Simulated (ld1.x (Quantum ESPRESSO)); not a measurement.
# Lu: generating and testing an ultrasoft potential

Do these settings give a usable potential? It is generated, then checked for transferability, scattering, ghosts and hardness.

The numbers are computed with ld1.x (Quantum ESPRESSO) 7.5 (PBEsol, non-relativistic, spin-unpolarised reference atom).

### 1 Settings

Typed settings, in words:

* element: lutetium (Lu, Z = 71)
* type: ultrasoft
* frozen core: [Kr] 4d10 4f14
* valence charge: 11
* reference configuration: 5s2 5p6 5d1 6s1 6p0 (charge +1)
* partial waves: 5s (bound): rcut 2.05, rcutus 2.20 bohr; 6s (bound): rcut 2.05, rcutus 2.20 bohr; 5p (bound): rcut 2.20, rcutus 3.00 bohr; 6p (bound, empty): rcut 2.20, rcutus 3.00 bohr; 5d (bound): rcut 1.65, rcutus 1.80 bohr; 5d channel at -0.15 Ry: rcut 1.65, rcutus 1.80 bohr
* local potential: all-electron potential smoothed inside 1.95 bohr (lloc = -2)
* core correction: a·sin(br)/r model core inside 1.40 bohr
* augmentation charge: PSQ, inside the norm-conserving radii

An earlier all-electron run gives the scale for the radii.

All-electron outer shells of the reference configuration (PBEsol, non-relativistic, ld1.x):

| shell | level (eV) | outermost node (bohr) | outermost maximum (bohr) |
| --- | --- | --- | --- |
| 4d | -200.04 | 0.23 | 0.48 |
| 5s | -57.29 | 0.61 | 1.13 |
| 5p | -36.58 | 0.63 | 1.24 |
| 4f | -21.72 | – | 0.46 |
| 6s | -9.28 | 1.54 | 3.20 |
| 5d | -8.66 | 0.69 | 1.75 |
| 6p | -5.96 | 1.77 | 3.91 |

### 2 The generation run

File Lu.in:

```
 &input
   title='Lu', zed=71., rel=0, dft='PBESOL', iswitch=3,
   config='[Xe] 4f14 5d1 6s1 6p0',
   nld=3, rlderiv=3.25, eminld=-6.0, emaxld=5.0, deld=0.02
 /
 &inputp
   pseudotype=3, tm=.true., lloc=-2, rcloc=1.95,
   nlcc=.true., rcore=1.40,
   which_augfun='PSQ', rmatch_augfun_nc=.true.,
   file_pseudopw='Lu.UPF', file_wfcaegen='ae.wfc', file_wfcncgen='nc.wfc', file_beta='beta', file_chi='chi', file_wfcusgen='us.wfc'
 /
6
5S  1  0   2.00   0.00  2.05  2.20  0.0
6S  2  0   1.00   0.00  2.05  2.20  0.0
5P  2  1   6.00   0.00  2.20  3.00  0.0
6P  3  1   0.00   0.00  2.20  3.00  0.0
5D  3  2   1.00   0.00  1.65  1.80  0.0
5D  3  2   0.00  -0.15  1.65  1.80  0.0
 &test
   configts(1)='5s2 5p6 5d1 6s1 6p0'
 /
```

Launch:

```bash
$ ld1.x < Lu.in > Lu.out
```

The output, Lu.out (without the banner and most projector matrices):

```text
     Program LD1 v.7.5
     --------------------------- All-electron run ----------------------------

     Lu

     atomic number is 71.00
     dft =PBESOL   lsd =0 sic =0 latt =0  beta=0.20 tr2=1.0E-14
     Exchange-correlation= PBESOL
                           (   1   4  10   8   0   0   0)
     mesh =1271 r(mesh) = 100.71756 a.u. xmin = -7.00 dx = 0.01250
     1 Ry =  13.60569312 eV

     n l     nl                  e(Ry)          e(Ha)          e(eV)
     1 0     1S 1( 2.00)     -4296.1290     -2148.0645    -58451.8123
     2 0     2S 1( 2.00)      -699.4860      -349.7430     -9516.9919
     2 1     2P 1( 6.00)      -669.1973      -334.5987     -9104.8933
     3 0     3S 1( 2.00)      -157.4589       -78.7295     -2142.3376
     3 1     3P 1( 6.00)      -143.5651       -71.7826     -1953.3031
     4 0     4S 1( 2.00)       -30.6841       -15.3420      -417.4783
     4 1     4P 1( 6.00)       -24.9987       -12.4994      -340.1253
     3 2     3D 1(10.00)      -117.6507       -58.8253     -1600.7189
     5 0     5S 1( 2.00)        -4.2107        -2.1053       -57.2892
     5 1     5P 1( 6.00)        -2.6885        -1.3442       -36.5788
     4 2     4D 1(10.00)       -14.7028        -7.3514      -200.0424
     4 3     4F 1(14.00)        -1.5966        -0.7983       -21.7229
     5 2     5D 1( 1.00)        -0.6365        -0.3183        -8.6601
     6 0     6S 1( 1.00)        -0.6823        -0.3412        -9.2837
     6 1     6P 1( 0.00)        -0.4378        -0.2189        -5.9568

     final scf error:  1.7E-15 reached in  32 iterations

     Etot =  -27702.981176 Ry,  -13851.490588 Ha, -376918.260470 eV

     Ekin =   27694.702409 Ry,   13847.351205 Ha,  376805.622110 eV
     Encl =  -65949.651770 Ry,  -32974.825885 Ha, -897290.723552 eV
     Eh   =   11116.632368 Ry,    5558.316184 Ha,  151249.488555 eV
     Exc  =    -564.664182 Ry,    -282.332091 Ha,   -7682.647583 eV

     normalization and overlap integrals

     s(1S/1S) =  1.000000  <r> =   0.0213  <r2> =    0.0006  r(max) =   0.0141
     s(2S/2S) =  1.000000  <r> =   0.0904  <r2> =    0.0096  r(max) =   0.0771
     s(2P/2P) =  1.000000  <r> =   0.0765  <r2> =    0.0071  r(max) =   0.0600
     s(3S/3S) =  1.000000  <r> =   0.2306  <r2> =    0.0606  r(max) =   0.2122
     s(3P/3P) =  1.000000  <r> =   0.2205  <r2> =    0.0562  r(max) =   0.2019
     s(4S/4S) =  1.000000  <r> =   0.5176  <r2> =    0.3022  r(max) =   0.4842
     s(4P/4P) =  1.000000  <r> =   0.5269  <r2> =    0.3156  r(max) =   0.4842
     s(3D/3D) =  1.000000  <r> =   0.1939  <r2> =    0.0440  r(max) =   0.1592
     s(5S/5S) =  1.000000  <r> =   1.2804  <r2> =    1.8461  r(max) =   1.1329
     s(5P/5P) =  1.000000  <r> =   1.4443  <r2> =    2.3741  r(max) =   1.2365
     s(4D/4D) =  1.000000  <r> =   0.5501  <r2> =    0.3511  r(max) =   0.4842
     s(4F/4F) =  1.000000  <r> =   0.6928  <r2> =    0.6262  r(max) =   0.4606
     s(5D/5D) =  1.000000  <r> =   2.3908  <r2> =    6.9047  r(max) =   1.7547
     s(6S/6S) =  1.000000  <r> =   3.6187  <r2> =   14.7232  r(max) =   3.1973
     s(6P/6P) =  1.000000  <r> =   4.4823  <r2> =   22.6563  r(max) =   3.9052

     ------------------------ End of All-electron run ------------------------

     --------------------- Generating US pseudopotential ---------------------

      Generating local potential from pseudized AE potential:
      Matching radius rcloc =   1.9500
      Enforcing V''(0)=0 (lloc=-2)

      Local pseudo, rcloc= 1.939 Estimated cut-off energy=     8.43 Ry

      Computing core charge for nlcc:

       r > 1.40 : true rho core
       r < 1.40 : rho core = a sin(br)/r    a=   3.56  b=   1.91

      Integrated core pseudo-charge :   3.55
      Wfc-us  5S rcutus= 2.197  Estimated cut-off energy=    11.59 Ry
      Wfc-us  6S rcutus= 2.197  Estimated cut-off energy=    23.61 Ry
      Wfc-us  5P rcutus= 2.966  Estimated cut-off energy=    10.13 Ry
      Wfc-us  6P rcutus= 2.966  Estimated cut-off energy=     7.84 Ry
      Wfc-us  5D rcutus= 1.799  Estimated cut-off energy=    34.34 Ry
      Wfc-us  5D rcutus= 1.799  Estimated cut-off energy=    35.30 Ry

     Q pseudized with Bessel functions
     Expected ecutrho=     154.2926 due to l1=  2   l2=  2

     ------------------- End of pseudopotential generation -------------------

     [... the all-electron block is printed once more ...]


     Computing logarithmic derivative in   3.25792
     Computing logarithmic derivative in   3.25792
     Computing the partial wave expansion
     R is outside the sphere for l=    0 j= 0.00
     R is outside the sphere for l=    0 j= 0.00
     R is outside the sphere for l=    1 j= 0.00
     R is outside the sphere for l=    1 j= 0.00
     R is outside the sphere for l=    2 j= 0.00
     R is outside the sphere for l=    2 j= 0.00

     ---------------------- Testing the pseudopotential ----------------------

     Lu

     atomic number is 71.00   valence charge is 11.00
     dft =PBESOL   lsd =0 sic =0 latt =0  beta=0.20 tr2=1.0E-14
     mesh =1271 r(mesh) = 100.71756 xmin = -7.00 dx = 0.01250

     n l     nl             e AE (Ry)        e PS (Ry)    De AE-PS (Ry)
     1 0     5S   1( 2.00)       -4.21068       -4.21068       -0.00000
     2 1     5P   1( 6.00)       -2.68849       -2.68849       -0.00000
     3 2     5D   1( 1.00)       -0.63650       -0.63650       -0.00000
     2 0     6S   1( 1.00)       -0.68234       -0.68234       -0.00000
     3 1     6P   1( 0.00)       -0.43782       -0.43782       -0.00000

     eps = 8.1E-15  iter = 16

     Etot =  -27702.981176 Ry,  -13851.490588 Ha, -376918.260470 eV
     Etotps =   -83.795456 Ry,     -41.897728 Ha,   -1140.095264 eV

     Ekin =      13.189812 Ry,       6.594906 Ha,     179.456539 eV
     Encl =    -141.181048 Ry,     -70.590524 Ha,   -1920.866009 eV
     Ehrt =      56.357954 Ry,      28.178977 Ha,     766.789024 eV
     Ecxc =     -15.333709 Ry,      -7.666855 Ha,    -208.625742 eV
     (Ecc =      -3.483008 Ry,      -1.741504 Ha,     -47.388732 eV)
     Epseu=       3.171534 Ry,       1.585767 Ha,      43.150924 eV

     ---------------------- End of pseudopotential test ----------------------
```

It took 1.9 s on 1 thread, shared host. (Generation and the later configuration tests together.)

Partial waves on a coarse radial grid (AE all-electron, PS pseudo):

```csv
r (bohr),6p AE,6p PS,5s AE,5s PS
0.150,-0.0909,-0.0006,0.3301,0.2717
0.300,0.0683,-0.0021,-0.2332,0.5251
0.450,0.1315,-0.0040,-0.5230,0.7436
0.600,0.0201,-0.0055,-0.0556,0.9143
0.750,-0.1149,-0.0055,0.4988,1.0290
0.900,-0.2057,-0.0028,0.8638,1.0849
1.050,-0.2417,0.0038,1.0233,1.0847
1.200,-0.2324,0.0152,1.0349,1.0356
1.350,-0.1915,0.0323,0.9601,0.9489
1.500,-0.1308,0.0555,0.8441,0.8375
1.650,-0.0596,0.0849,0.7159,0.7149
1.800,0.0153,0.1201,0.5919,0.5930
1.950,0.0897,0.1602,0.4803,0.4811
2.100,0.1605,0.2041,0.3844,0.3844
2.250,0.2261,0.2502,0.3042,0.3042
2.400,0.2855,0.2970,0.2388,0.2388
2.550,0.3383,0.3426,0.1862,0.1862
2.700,0.3843,0.3854,0.1444,0.1444
2.850,0.4237,0.4238,0.1115,0.1115
3.000,0.4568,0.4568,0.0858,0.0858
3.150,0.4838,0.4838,0.0658,0.0658
3.300,0.5050,0.5050,0.0504,0.0504
3.450,0.5208,0.5208,0.0384,0.0384
3.600,0.5316,0.5316,0.0293,0.0293
3.750,0.5377,0.5377,0.0223,0.0223
3.900,0.5397,0.5397,0.0169,0.0169
```

### 3 Transferability test

File Lu.test.in:

```
 &input
   title='Lu', zed=71., rel=0, dft='PBESOL', iswitch=2,
   config='[Xe] 4f14 5d1 6s1 6p0'
 /
 &test
   file_pseudo='Lu.UPF', nconf=8,
   configts(1)='5s2 5p6 5d1 6s1 6p0',
   configts(2)='5s2 5p6 5d1 6s2 6p0',
   configts(3)='5s2 5p6 5d1 6s0 6p0',
   configts(4)='5s2 5p6 5d0 6s0 6p0',
   configts(5)='5s2 5p6 5d1.5 6s1.5 6p0',
   configts(6)='5s2 5p6 5d1 6s1.5 6p0',
   configts(7)='5s1 5p6 5d1 6s2 6p0',
   configts(8)='5s2 5p6 5d1 6s0 6p2'
 /
```

Launch:

```bash
$ ld1.x < Lu.test.in > Lu.test.out
```

Lu.test.out, the pseudopotential blocks, each with the warnings that came before it:

```text
     ---------------------- Testing the pseudopotential ----------------------

     Lu

     atomic number is 71.00   valence charge is 11.00
     dft =PBESOL   lsd =0 sic =0 latt =0  beta=0.20 tr2=1.0E-14
     mesh =1271 r(mesh) = 100.71756 xmin = -7.00 dx = 0.01250

     n l     nl             e AE (Ry)        e PS (Ry)    De AE-PS (Ry)
     1 0     5S   1( 2.00)       -4.21068       -4.21068       -0.00000
     2 1     5P   1( 6.00)       -2.68849       -2.68849       -0.00000
     3 2     5D   1( 1.00)       -0.63650       -0.63650       -0.00000
     2 0     6S   1( 1.00)       -0.68234       -0.68234       -0.00000
     3 1     6P   1( 0.00)       -0.43782       -0.43782       -0.00000

     eps = 9.8E-15  iter = 13

     Etot =  -27702.981176 Ry,  -13851.490588 Ha, -376918.260471 eV
     Etotps =   -83.795456 Ry,     -41.897728 Ha,   -1140.095263 eV

     Ekin =      13.189812 Ry,       6.594906 Ha,     179.456537 eV
     Encl =    -141.181048 Ry,     -70.590524 Ha,   -1920.866009 eV
     Ehrt =      56.357954 Ry,      28.178977 Ha,     766.789024 eV
     Ecxc =     -15.333709 Ry,      -7.666855 Ha,    -208.625742 eV
     (Ecc =      -3.483008 Ry,      -1.741504 Ha,     -47.388732 eV)
     Epseu=       3.171535 Ry,       1.585767 Ha,      43.150926 eV

     ---------------------- End of pseudopotential test ----------------------

     ---------------------- Testing the pseudopotential ----------------------

     Lu

     [...]
     n l     nl             e AE (Ry)        e PS (Ry)    De AE-PS (Ry)
     1 0     5S   1( 2.00)       -3.73743       -3.73309       -0.00434
     2 1     5P   1( 6.00)       -2.21573       -2.21339       -0.00234
     3 2     5D   1( 1.00)       -0.19561       -0.19608        0.00048
     2 0     6S   1( 2.00)       -0.30221       -0.30158       -0.00063
     3 1     6P   1( 0.00)       -0.10644       -0.10663        0.00019

     eps = 7.6E-15  iter =100

     Etot =  -27703.470077 Ry,  -13851.735038 Ha, -376924.912308 eV
     Etotps =   -84.283874 Ry,     -42.141937 Ha,   -1146.740529 eV
     dEtot_ae =      -0.488901 Ry
     dEtot_ps =      -0.488418 Ry,   Delta E=      -0.000483 Ry

     [...]
     ---------------------- End of pseudopotential test ----------------------

     ---------------------- Testing the pseudopotential ----------------------

     Lu

     [...]
     n l     nl             e AE (Ry)        e PS (Ry)    De AE-PS (Ry)
     1 0     5S   1( 2.00)       -4.76591       -4.77943        0.01352  !
     2 1     5P   1( 6.00)       -3.24093       -3.24960        0.00867  !
     3 2     5D   1( 1.00)       -1.14185       -1.14308        0.00123
     2 0     6S   1( 0.00)       -1.09157       -1.09656        0.00499
     3 1     6P   1( 0.00)       -0.79839       -0.80037        0.00198

     eps = 7.7E-15  iter =151

     Etot =  -27702.096730 Ry,  -13851.048365 Ha, -376906.226970 eV
     Etotps =   -82.909148 Ry,     -41.454574 Ha,   -1128.036426 eV
     dEtot_ae =       0.884446 Ry
     dEtot_ps =       0.886308 Ry,   Delta E=      -0.001862 Ry

     [...]
     ---------------------- End of pseudopotential test ----------------------

     Warning: n=2, l=1 expected 0 nodes, found 1
     ---------------------- Testing the pseudopotential ----------------------

     Lu

     [...]
     n l     nl             e AE (Ry)        e PS (Ry)    De AE-PS (Ry)
     1 0     5S   1( 2.00)       -5.65073       -5.68147        0.03074  !
     2 1     5P   1( 6.00)       -4.10520       -4.12917        0.02398  !
     3 2     5D   1( 0.00)       -1.89608       -1.90648        0.01040  !
     2 0     6S   1( 0.00)       -1.65756       -1.67479        0.01723  !
     3 1     6P   1( 0.00)       -1.29302       -1.30493        0.01191  !

     eps = 8.4E-15  iter = 31

     Etot =  -27700.586096 Ry,  -13850.293048 Ha, -376885.673747 eV
     Etotps =   -81.393308 Ry,     -40.696654 Ha,   -1107.412366 eV
     dEtot_ae =       2.395080 Ry
     dEtot_ps =       2.402149 Ry,   Delta E=      -0.007069 Ry

     [...]
     ---------------------- End of pseudopotential test ----------------------

     ---------------------- Testing the pseudopotential ----------------------

     Lu

     [...]
     n l     nl             e AE (Ry)        e PS (Ry)    De AE-PS (Ry)
     1 0     5S   1( 2.00)       -3.66713       -3.66459       -0.00254
     2 1     5P   1( 6.00)       -2.14951       -2.14693       -0.00258
     3 2     5D   1( 1.50)       -0.15572       -0.15455       -0.00117
     2 0     6S   1( 1.50)       -0.28199       -0.28187       -0.00013
     3 1     6P   1( 0.00)       -0.09615       -0.09631        0.00016

     eps = 9.8E-15  iter = 23

     Etot =  -27703.411647 Ry,  -13851.705824 Ha, -376924.117335 eV
     Etotps =   -84.225368 Ry,     -42.112684 Ha,   -1145.944516 eV
     dEtot_ae =      -0.430472 Ry
     dEtot_ps =      -0.429912 Ry,   Delta E=      -0.000559 Ry

     [...]
     ---------------------- End of pseudopotential test ----------------------

     ---------------------- Testing the pseudopotential ----------------------

     Lu

     [...]
     n l     nl             e AE (Ry)        e PS (Ry)    De AE-PS (Ry)
     1 0     5S   1( 2.00)       -3.96252       -3.95966       -0.00286
     2 1     5P   1( 6.00)       -2.44079       -2.43916       -0.00163
     3 2     5D   1( 1.00)       -0.40668       -0.40683        0.00016
     2 0     6S   1( 1.50)       -0.48720       -0.48665       -0.00056
     3 1     6P   1( 0.00)       -0.26651       -0.26653        0.00001

     eps = 4.4E-15  iter =177

     Etot =  -27703.273244 Ry,  -13851.636622 Ha, -376922.234260 eV
     Etotps =   -84.087354 Ry,     -42.043677 Ha,   -1144.066736 eV
     dEtot_ae =      -0.292068 Ry
     dEtot_ps =      -0.291898 Ry,   Delta E=      -0.000170 Ry

     [...]
     ---------------------- End of pseudopotential test ----------------------
```

2 tests gave no usable energy difference (5s1 5p6 5d1 6s2 6p0; 5s2 5p6 5d1 6s0 6p2); the test run stopped with "negative norm?".

The tests as a table, with energies relative to 5s2 5p6 5d1 6s1 6p0. A star marks tests that logged a warning.

```tsv
valence configuration	charge	ΔE all-electron (eV)	error AE − PS (meV)
5s2 5p6 5d1 6s2 6p0	0	-6.652	-6.6
5s2 5p6 5d1 6s0 6p0	+2	12.034	-25
5s2 5p6 5d0 6s0 6p0 *	+3	32.587	-96
5s2 5p6 5d1.5 6s1.5 6p0	0	-5.857	-7.6
5s2 5p6 5d1 6s1.5 6p0	+0.5	-3.974	-2.3
```

### 4 Logarithmic derivatives

Taken from the files of the generation run. The phase is arctan(r·u′/u) with u = r·R, unwrapped, with energies in Ry. A pole is an energy at which the radial function vanishes at the test radius. The pseudo phase is shifted by a multiple of π to meet the all-electron one at the reference energy. Levels narrower than the energy grid can be missing from the poles. Left out: s, where the overlap operator is not positive , so their phases aren't trusted. The last column is the largest difference on the grid between −1 and +1 Ry.

| channel | radius (bohr) | reference (Ry) | poles AE | poles PS | window around the reference with phases within 0.05 rad (Ry) | largest difference near zero (rad) |
| --- | --- | --- | --- | --- | --- | --- |
| p | 3.26 | -0.44 | -2.65, 1.83 | -2.65, 1.53 | below 1.8 | 0.023 |
| d | 3.26 | -0.64 | -0.28, 3.72 | -0.28, 3.71 | the whole range | 0.000 |

Phases (rad) along the scan:

```csv
E (Ry),p AE,p PS,d AE,d PS
-6.00,1.434,1.433,1.440,1.440
-5.48,1.426,1.425,1.433,1.433
-4.96,1.416,1.415,1.425,1.425
-4.44,1.404,1.403,1.415,1.415
-3.92,1.388,1.387,1.403,1.403
-3.40,1.361,1.360,1.389,1.389
-2.88,1.259,1.258,1.368,1.368
-2.36,-1.759,-1.760,1.339,1.339
-1.84,-1.829,-1.830,1.289,1.289
-1.32,-1.912,-1.913,1.172,1.172
-0.80,-2.084,-2.085,0.211,0.211
-0.28,-2.701,-2.702,-1.571,-1.571
0.24,-4.081,-4.101,-1.779,-1.779
0.76,-4.495,-4.518,-1.996,-1.996
1.28,-4.633,-4.665,-2.744,-2.744
1.80,-4.709,-4.758,-4.150,-4.150
2.32,-4.766,-4.859,-4.492,-4.492
2.84,-4.821,-5.065,-4.612,-4.612
3.36,-4.894,-6.283,-4.679,-4.679
3.88,-5.029,-7.489,-4.726,-4.727
4.40,-5.477,-7.682,-4.769,-4.770
4.92,-7.041,-7.757,-4.817,-4.818
```

### 5 Cutoff and ghost test in a Bessel basis

A separate test, outside the generator: the pseudo-atom's Hamiltonian at the reference potential is diagonalised in spherical Bessel functions j_l(qr) that vanish at 20 bohr, with q² up to the cutoff.

No cutoffs are read. The overlap operator is not positive in s (lowest eigenvalue -1.147), so the test is not defined there. The ghost test is not conclusive.

### 6 What came out

| quantity | value |
| --- | --- |
| cutoffs | not determined |
| bound ghosts | not determined |
| largest test error (AE − PS) | -96 meV, for 5s2 5p6 5d0 6s0 6p0 (this test logged a warning) (2 tests unsolved) |
| largest phase difference near zero energy, channels read | 0.023 rad |
| lowest eigenvalue of the overlap (Bessel basis) | -1.147 (s) |
| density cutoff estimated by the generator | 154 Ry |

**Reading.** The overlap operator is not positive definite in s, so a plane-wave run would break down once the basis is large enough. By total energies transferability is fair where solved: the largest error is 96 meV on 32.6 eV, for 5s2 5p6 5d0 6s0 6p0. The test run broke off, so later configurations gave nothing; the verdict rests on few tests. No cutoffs are read. Ghosts could not be judged. Near zero energy the phases of the channels with partial waves that could be evaluated agree within 0.023 rad. A non-relativistic atom is unphysical at this Z; the numbers test the scheme, not the element.
